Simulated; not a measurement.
**AlInSbN: lattice vibrations and screening**

This session takes AlInSbN and sets out to relax the cell, relax to small forces and stress and compute the phonons at Γ and, if it has a gap, its response to an electric field.

Method: DFT PBEsol, scalar-relativistic, plane waves, PAW.

## Step 1: The starting structure

It takes space group Pmm2 (No. 25, orthorhombic). The conventional cell has a = 3.988 Å, b = 3.988 Å, c = 5.619 Å, α = 90.00°, β = 90.00°, γ = 90.00°. Al (site symmetry mm2) has 2 Sb at 2.39 Å and 2 N at 2.39 Å as nearest neighbours. Around In (site symmetry mm2) lie 2 Sb at 2.49 Å and 2 N at 2.49 Å. Sb (site symmetry mm2) has 2 Al at 2.39 Å and 2 In at 2.49 Å as nearest neighbours. N (site symmetry mm2) has 2 Al at 2.39 Å and 2 In at 2.49 Å as nearest neighbours.

Coordinates:

```
CELL_PARAMETERS angstrom
3.98791 0.00000 0.00000
0.00000 3.98791 0.00000
0.00000 0.00000 5.61864
ATOMIC_POSITIONS crystal
Al 0.00000 0.00000 0.00000
In 0.50000 0.50000 0.50000
Sb 0.00000 0.50000 0.23337
N 0.50000 0.00000 0.76663
```

The cell was made up by rule, so the compound may not exist in this form.

## Step 2: Probe: one point at the start

Input file input.yaml:

```yaml
crystal:
  lattice:
    - [3.987908869, 0.0, 0.0]
    - [0.0, 3.987908869, 0.0]
    - [0.0, 0.0, 5.6186412339]
  atoms:
    - { symbol: Al, position: [0.0, 0.0, 0.0] }
    - { symbol: In, position: [0.5, 0.5, 0.5] }
    - { symbol: Sb, position: [0.0, 0.5, 0.23336537] }
    - { symbol: "N", position: [0.5, 0.0, 0.76663463] }
basis:
  ecutwfc: 420
kpoints:
  mp_grid: { grid: [4, 4, 4] }
hamiltonian:
  xc: pbesol
scf:
  occupations: { method: gaussian, width: 0.1 }
output:
  forces: true
  stress: true
  eigenvalues: true
```

Launch:

```bash
$ dft run input.yaml --threads 2 --pin off --max-ram 6144MiB --backend cpu --events-out ev --progress --plain --runs-dir out
```

The program printed, cut to the lines that bear on the results:

```text
[...]
SCF converged after 7 iterations
Free energy (F): -12833.752853 eV
[...]
E sigma→0 (E₀):  -12833.752074 eV
Entropy (-TS):   -0.001557 eV (-0.389 meV/atom)
Fermi energy:    7.294558 eV
[...]
--- Forces (eV/Å), atoms counted from 1 ---
  atom   1  Al    -0.00000000     0.00000000    -5.37685634
  atom   2  In     0.00000000     0.00000000     5.54989986
  atom   3  Sb    -0.00000000     0.00000000    -0.66387857
  atom   4  N      0.00000000     0.00000000     0.49086375
[...]
--- Stress (GPa, compression-positive) ---
        5.347565       0.000000       0.000000
        0.000000       5.736902       0.000000
        0.000000       0.000000       2.568991
  P = ⅓ Tr σ = 4.5512 GPa (45.512 kbar)
--- Band table (eV; the first three rows and the last of 27) ---
  k-point 0: bands = ["-21.3191", "-21.3077", "-21.2837", "-21.2549", "-21.2317", "-7.3592", "-7.2512", "-7.0279", "-6.9966", "-6.9721", "-5.3767", "-3.3722", "1.6698", "4.9468", "5.1520", "6.8117", "7.1341", "7.2312", "7.3689", "9.4289", "9.9063", "12.0744"]
[...]
```

Wall time 1.8 s (2 threads of Intel Xeon Platinum 8488C (Sapphire Rapids), shared host); peak memory 0.42 GiB.

Read-out: pressure 4.6 GPa, largest force 5.55 eV/Å, gap on this mesh 0.14 eV. Stress or forces are large, so a loose relaxation on a coarse mesh comes first.

## Step 3: Rough relaxation on the coarse mesh

Changes to input.yaml since step 2:

```diff
@@ -13,3 +13,3 @@
 kpoints:
-  mp_grid: { grid: [4, 4, 4] }
+  mp_grid: { grid: [6, 6, 4] }
 hamiltonian:
@@ -22 +22,6 @@
   eigenvalues: true
+relax:
+  adjacent_minimum: "off"
+  f_tol: 0.05
+  max_steps: 80
+  cell: { stress_tol: 0.5 }
```

Launch:

```bash
$ dft run input.yaml --threads 2 --pin off --max-ram 6144MiB --backend cpu --events-out ev --progress --plain --runs-dir out
```

The program printed:

```text
Warning: RAYON_NUM_THREADS=2 ignored (pool sized by the plan → 2); use --threads N
Engine: dft, x86_64-unknown-linux-gnu
Pseudopotentials: kind: paw
Pseudopotential: Al, paw, valence charge 3, recommended cutoff 420 eV (normal), Al.paw
Pseudopotential: In, paw, valence charge 13, recommended cutoff 420 eV (normal), In.paw
Pseudopotential: Sb, paw, valence charge 15, recommended cutoff 420 eV (normal), Sb.paw
Pseudopotential: N, paw, valence charge 5, recommended cutoff 420 eV (normal), N.paw
Functional definition: PBEsol
  exchange = pbesol_x
  correlation = pbesol_c
Crystal: 4 atoms, lattice volume = 89.356 Å³
Basis set: ecut = 420 eV, 1739 PW (Γ), exchange–correlation on 54×54×80 points (8 copies of the dense FFT grid, shifted against one another)
Bands: 22, of which v1, the nominal top of the filled ones, is band 18 counted from 1 (17 counted from 0)
Symmetry: 4 space group operations
Space group: Pmm2 (ITA 25), of the structure as read, at distance tolerance 4.5e-5 Å
k-points: 48 of 144 (time reversal used)
Non-local potential: Al, projectors of the file, l = 0: 2, l = 1: 2, l = 2: 1
Non-local potential: In, projectors of the file, l = 0: 2, l = 1: 2, l = 2: 2, l = 3: 2
Non-local potential: Sb, projectors of the file, l = 0: 2, l = 1: 2, l = 2: 2, l = 3: 2
Non-local potential: N, projectors of the file, l = 0: 2, l = 1: 2, l = 2: 1
PAW form: soft (Blöchl's): semilocal exchange-correlation on the pseudo side does not see the compensation charge
PAW frozen core: Al, regenerated for the run's functional, and the local potential with it (the file was generated under x = pbe(κ = 0.804, μ = 0.2195149727645171), c = pbe(β = 0.06672455060314922))
PAW frozen core: In, regenerated for the run's functional, and the local potential with it (the file was generated under x = pbe(κ = 0.804, μ = 0.2195149727645171), c = pbe(β = 0.06672455060314922))
PAW frozen core: Sb, regenerated for the run's functional, and the local potential with it (the file was generated under x = pbe(κ = 0.804, μ = 0.2195149727645171), c = pbe(β = 0.06672455060314922))
PAW frozen core: N, regenerated for the run's functional, and the local potential with it (the file was generated under x = pbe(κ = 0.804, μ = 0.2195149727645171), c = pbe(β = 0.06672455060314922))
PAW one-centre angular grid: Al, 110 points (default); XC on 64 Gauss nodes
PAW one-centre angular grid: In, 590 points (default); XC on 64 Gauss nodes
PAW one-centre angular grid: Sb, 590 points (default); XC on 64 Gauss nodes
PAW one-centre angular grid: N, 110 points (default); XC on 64 Gauss nodes
Initial density: superposition of atomic densities (neutral atoms: chi_scale 0, normalization atom), corrected by the library's trained network
Initial wavefunctions: pseudopotential atomic-orbital guess
Functional: x = pbesol(κ = 0.804, μ = 0.12345679012345678), c = pbesol(β = 0.046)
SCF iter   1: F=—  HF=-12833.852220 eV  |F-HF|=—  |Δ(HF+E_count)|=         —  Δρ=9.64e-3  dr2=1.14e-1  ethr=1.77e-3  ⟨swp⟩=6.5  Hψ=5461  notcnv=0
preconditioner: auto → Resta (q_TF=auto, 2.345 Å⁻¹)  ε∞=3.9  [insulator: Δε(μ)=0.117 eV  Ē_g=11.854 eV  σ=0.100 eV  W_gap=0.59  n_scr=20 (ndim 8)  ℏωp=20.0 eV  f_vac=0.004  D(μ)=0.22/eV (n_scr^D=0)  ε∞_Penn≈3.9]
SCF iter   2: F=—  HF=-12833.834800 eV  |F-HF|=—  |Δ(HF+E_count)|=   1.74e-2  Δρ=3.38e-3  dr2=1.63e-2  ethr=3.15e-4  ⟨swp⟩=1.2  Hψ=1458  notcnv=0
SCF iter   3: F=—  HF=-12833.832282 eV  |F-HF|=—  |Δ(HF+E_count)|=   2.52e-3  Δρ=5.37e-4  dr2=2.57e-4  ethr=4.52e-5  ⟨swp⟩=2.0  Hψ=1227  notcnv=0
SCF iter   4: F=—  HF=-12833.832279 eV  |F-HF|=—  |Δ(HF+E_count)|=   2.92e-6  Δρ=1.61e-4  dr2=3.33e-5  ethr=7.13e-7  ⟨swp⟩=2.0  Hψ=1631  notcnv=0
SCF iter   5: F=—  HF=-12833.832246 eV  |F-HF|=—  |Δ(HF+E_count)|=   3.26e-5  Δρ=4.13e-5  dr2=1.80e-6  ethr=9.25e-8  ⟨swp⟩=2.9  Hψ=1890  notcnv=0
SCF iter   6: F=—  HF=-12833.832247 eV  |F-HF|=—  |Δ(HF+E_count)|=   9.17e-7  Δρ=1.54e-5  dr2=2.47e-7  ethr=5.01e-9  ⟨swp⟩=2.0  Hψ=1429  notcnv=0
SCF iter   7: F=-12833.832247 eV  HF=-12833.832247 eV  |F-HF|=1.92e-9  |Δ(HF+E_count)|=   1.02e-8  Δρ=2.55e-6  dr2=5.67e-9  ethr=2.78e-10  ⟨swp⟩=6.3  Hψ=4679  notcnv=0
SCF 1 converged in 7 iterations: F = -12833.832247 eV  dr2 = 5.67e-9
relax step   1: F+E_penalty+E_count = -12833.83224727 eV  Δ(F+E_penalty+E_count) = +0.000e0 eV  max|allowed force component| = 5.545e0 eV/Å  Δτ_max = 0.0000 Å  P = +4.466 GPa  Ω = 89.356 Å³  (7 SCF iters, dr2 threshold 1.00e-7 eV, accepted)
Crystal: 4 atoms, lattice volume = 89.817 Å³
Basis set: ecut = 420 eV, 1755 PW (Γ), exchange–correlation on 54×54×80 points (8 copies of the dense FFT grid, shifted against one another)
Initial density: handed on by an earlier stage of this run
Initial wavefunctions: those handed on with the density
iter 1 solved again at ethr=3.00e-4 eV; its pass at ethr=3.10e-3 eV (dr2=1.08e-1 eV) is discarded
SCF iter   1: F=—  HF=-12835.425281 eV  |F-HF|=—  |Δ(HF+E_count)|=         —  Δρ=1.31e-2  dr2=1.08e-1  ethr=3.00e-4  ⟨swp⟩=1.0  Hψ=6508  notcnv=0
preconditioner: auto → Resta (q_TF=auto, 2.343 Å⁻¹)  ε∞=3.8  [insulator: Δε(μ)=0.129 eV  Ē_g=11.854 eV  σ=0.100 eV  W_gap=0.62  n_scr=20 (ndim 8)  ℏωp=20.0 eV  f_vac=0.007  D(μ)=0.42/eV (n_scr^D=0)  ε∞_Penn≈3.8]
SCF iter   2: F=—  HF=-12835.399407 eV  |F-HF|=—  |Δ(HF+E_count)|=   2.59e-2  Δρ=5.81e-3  dr2=2.44e-2  ethr=2.99e-4  ⟨swp⟩=2.1  Hψ=1460  notcnv=0
SCF iter   3: F=—  HF=-12835.393984 eV  |F-HF|=—  |Δ(HF+E_count)|=   5.42e-3  Δρ=1.10e-3  dr2=1.56e-3  ethr=6.77e-5  ⟨swp⟩=2.9  Hψ=1761  notcnv=0
SCF iter   4: F=—  HF=-12835.393856 eV  |F-HF|=—  |Δ(HF+E_count)|=   1.28e-4  Δρ=2.31e-4  dr2=5.94e-5  ethr=4.33e-6  ⟨swp⟩=2.2  Hψ=1399  notcnv=0
SCF iter   5: F=—  HF=-12835.393830 eV  |F-HF|=—  |Δ(HF+E_count)|=   2.57e-5  Δρ=7.14e-5  dr2=5.50e-6  ethr=1.65e-7  ⟨swp⟩=2.0  Hψ=1678  notcnv=0
SCF iter   6: F=-12835.393834 eV  HF=-12835.393834 eV  |F-HF|=1.66e-7  |Δ(HF+E_count)|=   3.11e-6  Δρ=1.29e-5  dr2=2.42e-7  ethr=1.11e-9  ⟨swp⟩=5.1  Hψ=5840  notcnv=0
SCF 2 converged in 6 iterations: F = -12835.393834 eV  dr2 = 2.42e-7
relax step   2: F+E_penalty+E_count = -12835.39383371 eV  Δ(F+E_penalty+E_count) = -1.562e0 eV  max|allowed force component| = 3.035e0 eV/Å  Δτ_max = 0.1950 Å  P = -1.887 GPa  Ω = 89.817 Å³  energy of the carried Pulay correction = -4.030e-4 eV  (6 SCF iters, dr2 threshold 4.00e-7 eV, accepted)
Crystal: 4 atoms, lattice volume = 91.267 Å³
Basis set: ecut = 420 eV, 1799 PW (Γ), exchange–correlation on 54×54×80 points (8 copies of the dense FFT grid, shifted against one another)
iter 1 solved again at ethr=4.58e-4 eV; its pass at ethr=3.10e-3 eV (dr2=1.65e-1 eV) is discarded
SCF iter   1: F=—  HF=-12836.015099 eV  |F-HF|=—  |Δ(HF+E_count)|=         —  Δρ=1.22e-2  dr2=1.65e-1  ethr=4.58e-4  ⟨swp⟩=1.0  Hψ=6996  notcnv=0
preconditioner: auto → LDOS  [metal: Δε(μ)=0.039 eV  Ē_g=11.679 eV  σ=0.100 eV  W_gap=0.21  n_scr=20 (ndim 8)  ℏωp=19.8 eV  f_vac=0.014  D(μ)=1.47/eV (n_scr^D=6)  β→1.0]
SCF iter   2: F=—  HF=-12835.998430 eV  |F-HF|=—  |Δ(HF+E_count)|=   1.67e-2  Δρ=6.29e-3  dr2=4.38e-2  ethr=4.58e-4  ⟨swp⟩=2.4  Hψ=1898  notcnv=0
preconditioner: auto → Kerker (q_TF=auto, 2.336 Å⁻¹)  [metal: Δε(μ)=0.015 eV  Ē_g=11.610 eV  σ=0.100 eV  W_gap=0.08  n_scr=20 (ndim 8)  ℏωp=19.8 eV  f_vac=0.008  D(μ)=1.55/eV (n_scr^D=6)  β→0.5]
SCF iter   3: F=—  HF=-12835.984451 eV  |F-HF|=—  |Δ(HF+E_count)|=   1.40e-2  Δρ=1.61e-3  dr2=3.13e-3  ethr=1.22e-4  ⟨swp⟩=2.0  Hψ=1762  notcnv=0
SCF iter   4: F=—  HF=-12835.983926 eV  |F-HF|=—  |Δ(HF+E_count)|=   5.26e-4  Δρ=4.19e-4  dr2=3.33e-4  ethr=8.68e-6  ⟨swp⟩=2.5  Hψ=1592  notcnv=0
SCF iter   5: F=—  HF=-12835.983852 eV  |F-HF|=—  |Δ(HF+E_count)|=   7.38e-5  Δρ=1.40e-4  dr2=5.73e-5  ethr=9.25e-7  ⟨swp⟩=2.3  Hψ=1497  notcnv=0
SCF iter   6: F=—  HF=-12835.983858 eV  |F-HF|=—  |Δ(HF+E_count)|=   6.50e-6  Δρ=5.54e-5  dr2=7.28e-6  ethr=1.59e-7  ⟨swp⟩=2.4  Hψ=1548  notcnv=0
SCF iter   7: F=—  HF=-12835.983859 eV  |F-HF|=—  |Δ(HF+E_count)|=   1.17e-6  Δρ=2.12e-5  dr2=7.09e-7  ethr=2.02e-8  ⟨swp⟩=2.0  Hψ=1921  notcnv=0
SCF iter   8: F=-12835.983860 eV  HF=-12835.983860 eV  |F-HF|=8.26e-9  |Δ(HF+E_count)|=   1.28e-7  Δρ=6.08e-6  dr2=5.77e-8  ethr=1.11e-9  ⟨swp⟩=6.7  Hψ=4863  notcnv=0
SCF 3 converged in 8 iterations: F = -12835.983860 eV  dr2 = 5.77e-8
relax step   3: F+E_penalty+E_count = -12835.98385960 eV  Δ(F+E_penalty+E_count) = -5.900e-1 eV  max|allowed force component| = 1.522e0 eV/Å  Δτ_max = 0.1598 Å  P = -5.754 GPa  Ω = 91.267 Å³  energy of the carried Pulay correction = -1.658e-3 eV  (8 SCF iters, dr2 threshold 4.00e-7 eV, accepted)
[... from here on, the SCF cycles and remarks between the steps are left out ...]
relax step   4: F+E_penalty+E_count = -12836.53549292 eV  Δ(F+E_penalty+E_count) = -5.516e-1 eV  max|allowed force component| = 6.109e-1 eV/Å  Δτ_max = 0.1165 Å  P = -3.177 GPa  Ω = 85.416 Å³  energy of the carried Pulay correction = +3.530e-3 eV  (7 SCF iters, dr2 threshold 4.00e-7 eV, accepted)
relax step   5: F+E_penalty+E_count = -12836.77457215 eV  Δ(F+E_penalty+E_count) = -2.391e-1 eV  max|allowed force component| = 3.817e-1 eV/Å  Δτ_max = 0.0790 Å  P = -0.412 GPa  Ω = 81.876 Å³  energy of the carried Pulay correction = +6.840e-3 eV  (7 SCF iters, dr2 threshold 4.00e-7 eV, accepted)
relax step   6: F+E_penalty+E_count = -12836.82109321 eV  Δ(F+E_penalty+E_count) = -4.652e-2 eV  max|allowed force component| = 1.799e-1 eV/Å  Δτ_max = 0.0587 Å  P = -0.212 GPa  Ω = 81.420 Å³  energy of the carried Pulay correction = +7.277e-3 eV  (7 SCF iters, dr2 threshold 4.00e-7 eV, accepted)
relax step   7: F+E_penalty+E_count = -12836.89871795 eV  Δ(F+E_penalty+E_count) = -7.762e-2 eV  max|allowed force component| = 2.701e-1 eV/Å  Δτ_max = 0.0517 Å  P = +1.459 GPa  Ω = 79.973 Å³  energy of the carried Pulay correction = +8.677e-3 eV  (6 SCF iters, dr2 threshold 4.00e-7 eV, accepted)
relax step   8: F+E_penalty+E_count = -12837.01446397 eV  Δ(F+E_penalty+E_count) = -1.157e-1 eV  max|allowed force component| = 3.236e-1 eV/Å  Δτ_max = 0.0992 Å  P = +2.122 GPa  Ω = 79.968 Å³  energy of the carried Pulay correction = +8.682e-3 eV  (8 SCF iters, dr2 threshold 4.00e-7 eV, accepted)
relax step   9: F+E_penalty+E_count = -12836.97039854 eV  Δ(F+E_penalty+E_count) = +4.407e-2 eV  max|allowed force component| = 4.705e-1 eV/Å  Δτ_max = 0.1279 Å  P = +2.098 GPa  Ω = 81.745 Å³  energy of the carried Pulay correction = +6.966e-3 eV  (8 SCF iters, dr2 threshold 4.00e-7 eV, rejected (line search))
relax step  10: F+E_penalty+E_count = -12837.06680380 eV  Δ(F+E_penalty+E_count) = -5.234e-2 eV  max|allowed force component| = 2.180e-1 eV/Å  Δτ_max = 0.0391 Å  P = -0.202 GPa  Ω = 82.558 Å³  energy of the carried Pulay correction = +6.192e-3 eV  (9 SCF iters, accepted)
relax step  11: F+E_penalty+E_count = -12837.09240388 eV  Δ(F+E_penalty+E_count) = -2.560e-2 eV  max|allowed force component| = 6.414e-2 eV/Å  Δτ_max = 0.0153 Å  P = +0.059 GPa  Ω = 82.765 Å³  energy of the carried Pulay correction = +5.996e-3 eV  (6 SCF iters, dr2 threshold 4.00e-7 eV, accepted)
relax step  12: F+E_penalty+E_count = -12837.09556259 eV  Δ(F+E_penalty+E_count) = -3.159e-3 eV  max|allowed force component| = 3.590e-2 eV/Å  Δτ_max = 0.0027 Å  P = +0.105 GPa  Ω = 82.876 Å³  energy of the carried Pulay correction = +5.891e-3 eV  (5 SCF iters, dr2 threshold 4.00e-7 eV, accepted)
Basis set: ecut = 420 eV, 1641 PW (Γ), exchange–correlation on 48×60×90 points (8 copies of the dense FFT grid, shifted against one another)
Initial wavefunctions: pseudopotential atomic-orbital guess (no wavefunctions were taken with the density)
iter 1 solved again at ethr=3.90e-7 eV; its pass at ethr=3.10e-3 eV (dr2=1.40e-4 eV) is discarded
SCF iter   1: F=—  HF=-12837.108680 eV  |F-HF|=—  |Δ(HF+E_count)|=         —  Δρ=5.57e-4  dr2=5.48e-5  ethr=3.90e-7  ⟨swp⟩=2.9  Hψ=7938  notcnv=0
preconditioner: auto → LDOS  [metal: Δε(μ)=0.031 eV  Ē_g=11.983 eV  σ=0.100 eV  W_gap=0.17  n_scr=16 (ndim 8)  ℏωp=20.8 eV  f_vac=0.038  D(μ)=1.86/eV (n_scr^D=10)  β→1.0]
SCF iter   2: F=—  HF=-12837.108805 eV  |F-HF|=—  |Δ(HF+E_count)|=   1.24e-4  Δρ=1.07e-4  dr2=5.74e-6  ethr=1.52e-7  ⟨swp⟩=2.0  Hψ=1676  notcnv=0
SCF iter   3: F=—  HF=-12837.108810 eV  |F-HF|=—  |Δ(HF+E_count)|=   5.20e-6  Δρ=2.48e-5  dr2=4.35e-7  ethr=1.59e-8  ⟨swp⟩=2.0  Hψ=1678  notcnv=0
SCF iter   4: F=—  HF=-12837.108814 eV  |F-HF|=—  |Δ(HF+E_count)|=   3.92e-6  Δρ=7.45e-6  dr2=6.65e-8  ethr=1.21e-9  ⟨swp⟩=2.4  Hψ=1809  notcnv=0
SCF iter   5: F=—  HF=-12837.108814 eV  |F-HF|=—  |Δ(HF+E_count)|=   1.18e-8  Δρ=3.62e-6  dr2=1.41e-8  ethr=1.85e-10  ⟨swp⟩=2.1  Hψ=1905  notcnv=0
SCF iter   6: F=-12837.108814 eV  HF=-12837.108814 eV  |F-HF|=1.50e-9  |Δ(HF+E_count)|=   3.05e-9  Δρ=1.24e-6  dr2=1.84e-9  ethr=1.11e-11  ⟨swp⟩=5.0  Hψ=4025  notcnv=0
SCF 13 converged in 6 iterations: F = -12837.108814 eV  dr2 = 1.84e-9
relax step  13: F+E_penalty+E_count = -12837.10881372 eV  Δ(F+E_penalty+E_count) = -1.325e-2 eV  max|allowed force component| = 3.568e-2 eV/Å  Δτ_max = 0.0000 Å  P = +0.271 GPa  Ω = 82.876 Å³  stress off target by 4.36e-1 GPa  SCF on the basis re-selected at this cell (its energy is not comparable with the rows above)  (6 SCF iters)
basis re-selected at this cell: Δ(F+E_penalty+E_count) = -1.325e-2 eV, ΔP = +0.166 GPa vs the last step (what re-selecting the basis moved, of the pressure what is left beyond the Pulay correction that the steps carried, after the strain that the cell walked since its last selection, with what the two solves' SCF thresholds leave and, on support functions, any second-order correction that the steps lacked; it is no measure of the basis error at this ecutwfc). The dense FFT grid was sized anew with the basis: this SCF ran on 24×30×45 points, the steps before it on 27×27×40, so part of this shift can come from that change (see relax.cell in the input reference). This SCF's stress stands 4.36e-1 GPa from its target on what of the cell is left free (relax.cell.stress_tol is 5.00e-1 GPa) and its largest allowed force component is 3.57e-2 eV/Å (relax.f_tol is 5.00e-2 eV/Å): within both
SCF converged after 6 iterations
Free energy (F): -12837.108814 eV
Harris-Foulkes:  -12837.108814 eV  (|F-HF|=1.50e-9)
Internal energy: -12837.099515 eV  (E = F + TS)
E sigma→0 (E₀):  -12837.104164 eV
Entropy (-TS):   -0.009299 eV (-2.325 meV/atom)
Fermi energy:    8.928839 eV
--- Per-component energies (eV) ---
  E_band       = -212.305468
  E_kinetic    = 604.417307
  E_local      = -3220.178712  (includes V_loc(G=0)·N_el)
  E_nonlocal   = 789.780374
  E_hartree    = 1367.988246
  E_xc         = -450.027707
  E_vxc        = -301.834038  (∫ρ·V_xc dr)
  E_paw        = -9161.378503  (= ΣΔE_a)
  E_vpaw       = -820.466693  (= ΣTr[D̂ρ^β])
  E_aug_tail   = 0.000111  (compensation charges beyond the density's cutoff)
  E_ewald      = -2768.315629
  E_core_change = 0.614997  (= ΣΔE_core)
  E_smearing   = -0.009299  (= −TS)
  E_closure    = -0.000000  (closes the sum)
  Σ components = -12837.108814   (vs F -12837.108814, Δ=0.00e0)
--- Forces (eV/Å), atoms counted from 1 ---
  atom   1  Al     0.00000000     0.00000000     0.03257010
  atom   2  In     0.00000000     0.00000000     0.00396136
  atom   3  Sb    -0.00000000     0.00000000    -0.00085626
  atom   4  N     -0.00000000     0.00000000    -0.03567701
  max |Σ_I F_I| component: 1.81e-6 eV/Å
--- Stress (GPa, compression-positive) ---
        0.320999       0.000000      -0.000000
        0.000000       0.056470       0.000000
       -0.000000       0.000000       0.435949
  P = ⅓ Tr σ = 0.2711 GPa (2.711 kbar)
--- Band table (eV; the first three rows and the last of 48) ---
  k-point 0: bands = ["-20.3102", "-20.2035", "-20.1152", "-20.0874", "-20.0665", "-6.9658", "-6.1113", "-5.8699", "-5.8056", "-5.6891", "-5.4129", "-1.9882", "2.3232", "4.0330", "5.2115", "5.7487", "7.0477", "7.3607", "9.7940", "12.5800", "12.6466", "14.5151"]
  k-point 1: bands = ["-20.3102", "-20.2034", "-20.1152", "-20.0874", "-20.0665", "-6.9656", "-6.1113", "-5.8707", "-5.8062", "-5.6891", "-5.3672", "-2.1459", "2.4617", "4.1121", "5.0045", "5.7524", "7.1116", "7.6959", "10.0917", "12.6785", "12.7784", "13.0743"]
  k-point 2: bands = ["-20.3101", "-20.2034", "-20.1152", "-20.0874", "-20.0664", "-6.9655", "-6.1114", "-5.8715", "-5.8068", "-5.6891", "-5.3187", "-2.2985", "2.5965", "4.2001", "4.8236", "5.7562", "6.8725", "8.7243", "10.3407", "11.1525", "12.7114", "13.6178"]
  k-point 47: bands = ["-20.2500", "-20.1737", "-20.1607", "-20.0840", "-20.0464", "-6.3164", "-6.0455", "-5.9322", "-5.8265", "-5.6682", "-4.8225", "0.8263", "2.5321", "3.3670", "4.2613", "5.2332", "5.3685", "6.0034", "10.3050", "11.1308", "11.4813", "13.3453"]
--- Relaxed structure (12 steps of the walk, 11 accepted, 1 SCFs on fresh bases) ---
  F+E_penalty+E_count = -12837.10881372 eV   max|allowed force component| = 3.568e-2 eV/Å   (the final SCF, on the basis selected at the relaxed cell)
  cell:  # Å, volume = 82.8763 Å³
    - [3.143090319965654, -4.917646296550691e-33, -8.94017809156403e-17]
    - [-4.917646296550691e-33, 4.356469260873371, -4.896171858574487e-33]
    - [-1.259598825192489e-16, -6.898310366792741e-33, 6.052558438631801]
  atoms:
    - { symbol: Al, position: [-1.9097618956997942e-17, 0.0, -0.08139386252343761] }
    - { symbol: In, position: [0.5, 0.5, 0.6312396816817383] }
    - { symbol: Sb, position: [-9.947350974886403e-18, 0.5, 0.19096985883468756] }
    - { symbol: N, position: [0.5, -3.4211388289180104e-49, 0.7591843220070115] }
```

It took 47 s on 2 threads of Intel Xeon Platinum 8488C (Sapphire Rapids), shared host; peak memory 0.48 GiB.

The steps of the relaxation:

```csv
step,energy from step 1 (eV/cell),largest force component (eV/Å),pressure (GPa),volume (Å³)
1,0.0000,5.5450,4.47,89.36
2,-1.5616,3.0350,-1.89,89.82
3,-2.1516,1.5224,-5.75,91.27
4,-2.7032,0.6109,-3.18,85.42
5,-2.9423,0.3817,-0.41,81.88
6,-2.9888,0.1799,-0.21,81.42
7,-3.0665,0.2701,1.46,79.97
8,-3.1822,0.3236,2.12,79.97
9,-3.1382,0.4705,2.10,81.74
10,-3.2346,0.2180,-0.20,82.56
11,-3.2602,0.0641,0.06,82.77
12,-3.2633,0.0359,0.10,82.88
13,-3.2766,0.0357,0.27,82.88
```

Step 1 is the start. Step 13 repeats the geometry before it on a plane-wave basis chosen anew for that cell, so its energy need not be comparable with the rows above. Step 9 was tried and not accepted.

|  | before | after | change |
| --- | --- | --- | --- |
| a (Å) | 3.988 | 3.143 | -21.2 % |
| b (Å) | 3.988 | 4.356 | +9.2 % |
| c (Å) | 5.619 | 6.053 | +7.7 % |
| volume (Å³/atom) | 22.34 | 20.72 | -7.3 % |
| shortest distance (Å) | 2.386 | 1.844 | -22.7 % |
| space group (0.01 Å) | Pmm2 | Pmm2 | same |

Forces and stress were held to the start's 4 operations: a distortion of lower symmetry was not tested.

(Part 1 of 4 ends here.)
